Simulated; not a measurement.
**C2H6SeSi2: single point from an input written key by key**

Wanted for C2H6SeSi2: a single point from an input written key by key. SMILES: [SiH3]C1=C[Se][SiH2]1.

Program: the Python package of the program. Level of theory: PBE0/def2-SVP. These are calculated values, not measurements.

## Step 1: The system

Bond lengths: Si1–C2 1.798 Å, C2–C3 1.371 Å, C3–Se4 2.072 Å, C2–Si5 1.853 Å, Se4–Si5 2.145 Å, Si1–H6 1.439 Å, Si1–H7 1.463 Å, Si1–H8 1.527 Å, C3–H9 1.120 Å, Si5–H10 1.453 Å, Si5–H11 1.447 Å. Angles (14 of 19 angles, heavy atoms first): Si1–C2–C3 131.1°, Si1–C2–Si5 129.2°, C3–C2–Si5 98.8°, C2–C3–Se4 99.9°, C3–Se4–Si5 71.6°, C2–Si5–Se4 83.6°, C2–Si1–H6 112.4°, C2–Si1–H7 110.5°, C2–Si1–H8 107.0°, C2–C3–H9 134.5°, Se4–C3–H9 124.5°, C2–Si5–H10 111.5°, C2–Si5–H11 111.7°, Se4–Si5–H10 110.9°.

The script holds or builds the structure itself.

## Step 2: The script

deck_c2h6sesi2.py

```python
import dft as az
import numpy as np

DECK = """
crystal:
  periodic: [false, false, false]
  atoms:
    - { symbol: Si, position_ang: [-1.6625, -0.4331, -0.2124] }
    - { symbol: C, position_ang: [0.0191, 0.0031, 0.2518] }
    - { symbol: C, position_ang: [0.5081, 0.6758, 1.3417] }
    - { symbol: Se, position_ang: [2.5331, 0.2975, 1.1158] }
    - { symbol: Si, position_ang: [1.5657, -0.0442, -0.7677] }
    - { symbol: H, position_ang: [-2.2479, -1.3913, 0.6882] }
    - { symbol: H, position_ang: [-1.7075, -0.8985, -1.5982] }
    - { symbol: H, position_ang: [-2.4903, 0.8477, -0.1449] }
    - { symbol: H, position_ang: [0.0457, 1.1337, 2.2529] }
    - { symbol: H, position_ang: [1.6747, 1.1234, -1.6248] }
    - { symbol: H, position_ang: [1.8274, -1.3711, -1.2819] }
basis:
  gaussian: { orbitals: def2-SVP, nuclear_model: gaussian }
hamiltonian:
  xc: pbe0
output:
  forces: true
"""


def main() -> None:
    session = az.Session.from_yaml(DECK)
    r = session.plan(threads=1).execute().report

    print("reference energy %16.6f eV" % r["reference_energy_ev"])
    print("total energy     %16.6f eV" % r["free_energy_ev"])
    print("occupied orbitals outside the frozen core (up, down):", r["n_occupied"], " frozen:", r["n_frozen"], " virtual:", r["n_virtual"])
    symbols = ["Si", "C", "C", "Se", "Si", "H", "H", "H", "H", "H", "H"]
    field = r["mean_field"]
    print("<S^2> =", round(abs(field["state"]["spin_squared"]), 4), " all-electron relativity setting:", field["relativity"])
    print("passes:", field["passes"])
    if "symmetry" in field:
        print("occupied orbitals by irrep:", field["symmetry"]["occupied"])

    print("forces (eV/A)")
    for symbol, f in zip(symbols, r["forces_ev_ang"]):
        print(f"  {symbol:2s} {f[0]:9.4f} {f[1]:9.4f} {f[2]:9.4f}")
    charges = r["charge_distribution"]
    print("dipole moment", round(4.803205 * float(np.linalg.norm(charges["dipole_moment_e_ang"])), 3), "D")
    print("Mulliken:", [(s, round(q, 3)) for s, q in zip(symbols, charges["mulliken_charges_e"])])


if __name__ == "__main__":
    main()
```

## Step 3: Launch

Command:

```bash
$ python deck_c2h6sesi2.py
```

What it wrote:

```text
reference energy    -83243.200563 eV
total energy        -83243.200563 eV
occupied orbitals outside the frozen core (up, down): [40, 40]  frozen: 0  virtual: [86, 86]
<S^2> = 0.0  all-electron relativity setting: none
passes: {'evaluations': 16, 'products': 13}
occupied orbitals by irrep: [{'A': 40}, {'A': 40}]
forces (eV/A)
  Si   -1.3927    1.6427   -0.2566
  C     0.4113    1.4828    0.8546
  C     1.3432   -1.6722   -0.9914
  Se    0.5655    1.6135    3.1207
  Si   -1.2360   -0.7642   -0.4724
  H    -0.4398   -0.8400    0.6139
  H     0.0295   -0.3268   -0.5371
  H    -0.0169   -0.4484   -0.0524
  H     0.3727   -0.3781   -0.6028
  H     0.0171    0.3020   -0.7915
  H     0.3463   -0.6112   -0.8850
dipole moment 0.695 D
Mulliken: [('Si', 0.405), ('C', -0.421), ('C', -0.092), ('Se', -0.179), ('Si', 0.494), ('H', -0.065), ('H', -0.08), ('H', -0.073), ('H', 0.093), ('H', -0.027), ('H', -0.055)]
```

Run time: 8.3 s. Hardware: 1 thread of Arm Neoverse V1, shared host; peak memory 0.36 GiB.

Lines on the test bed's own set-up are left out of the output.

## Step 4: What the engine kept of the run

The report of the run holds:

```csv
item,value
SCF cycles in all,18
orbitals,126
total energy (eV),-83243.20056
```

## Step 5: The command-line twin

Run from a file, the same calculation prints its log.

input.yaml

```yaml
crystal:
  periodic: [false, false, false]
  atoms:
    - { symbol: Si, position_ang: [-1.6625, -0.4331, -0.2124] }
    - { symbol: C, position_ang: [0.0191, 0.0031, 0.2518] }
    - { symbol: C, position_ang: [0.5081, 0.6758, 1.3417] }
    - { symbol: Se, position_ang: [2.5331, 0.2975, 1.1158] }
    - { symbol: Si, position_ang: [1.5657, -0.0442, -0.7677] }
    - { symbol: H, position_ang: [-2.2479, -1.3913, 0.6882] }
    - { symbol: H, position_ang: [-1.7075, -0.8985, -1.5982] }
    - { symbol: H, position_ang: [-2.4903, 0.8477, -0.1449] }
    - { symbol: H, position_ang: [0.0457, 1.1337, 2.2529] }
    - { symbol: H, position_ang: [1.6747, 1.1234, -1.6248] }
    - { symbol: H, position_ang: [1.8274, -1.3711, -1.2819] }
basis:
  gaussian: { orbitals: def2-SVP, nuclear_model: gaussian }
hamiltonian:
  xc: pbe0
output:
  forces: true
```

Command:

```bash
$ dft run input.yaml --threads 1 --pin off --max-ram 4096MiB --backend cpu --events-out ev --progress --plain --runs-dir out
```

What it wrote, cut to the lines that bear on the results:

```text
Warning: RAYON_NUM_THREADS=1 ignored (pool sized by the plan → 1); use --threads N
[...]
Functional definition: PBE0
[...]
1238 factors; integrals over basis functions are off by at most 1.2e-3 eV
[...]
mean field -83243.20053367 eV, -3059.1311953445 hartree, gradient 4.7e-5 eV, S^2 0.000000; 0 other end points of the search recorded, 0 dependent functions left out
[...]
reference -83243.20056316 eV, -3059.1311964283 hartree; 40, 40 occupied and 86, 86 virtual orbitals, 1238 factors
Total energy: -83243.20056316 eV, -3059.1311964283 hartree
Atom 0 at    -1.662500    -0.433100    -0.212400 Å, force    -1.392735     1.642692    -0.256635 eV/Å
Atom 1 at     0.019100     0.003100     0.251800 Å, force     0.411300     1.482791     0.854556 eV/Å
Atom 2 at     0.508100     0.675800     1.341700 Å, force     1.343169    -1.672166    -0.991358 eV/Å
Atom 3 at     2.533100     0.297500     1.115800 Å, force     0.565452     1.613526     3.120732 eV/Å
Atom 4 at     1.565700    -0.044200    -0.767700 Å, force    -1.235954    -0.764239    -0.472400 eV/Å
Atom 5 at    -2.247900    -1.391300     0.688200 Å, force    -0.439825    -0.840023     0.613873 eV/Å
Atom 6 at    -1.707500    -0.898500    -1.598200 Å, force     0.029508    -0.326832    -0.537058 eV/Å
Atom 7 at    -2.490300     0.847700    -0.144900 Å, force    -0.016941    -0.448408    -0.052377 eV/Å
Atom 8 at     0.045700     1.133700     2.252900 Å, force     0.372681    -0.378141    -0.602781 eV/Å
Atom 9 at     1.674700     1.123400    -1.624800 Å, force     0.017059     0.302011    -0.791523 eV/Å
Atom 10 at     1.827400    -1.371100    -1.281900 Å, force     0.346286    -0.611211    -0.885028 eV/Å
Dipole moment:    -0.077323    -0.017709    -0.121053 e Å
```

It took 8.7 s on 1 thread of Arm Neoverse V1, shared host; peak memory 0.3 GiB.

Script and command line differ by 0.000 meV in the energy.

## Step 6: Summary of results

```
     quantity           value
 total energy  -83243.2006 eV
largest force      3.558 eV/Å
dipole moment          0.70 D
```

**Reading.** Forces reach 3.56 eV/Å, so the atoms aren't at rest. The geometry is a force-field or estimated start, not a minimum of this method, and the basis set is short of its limit.
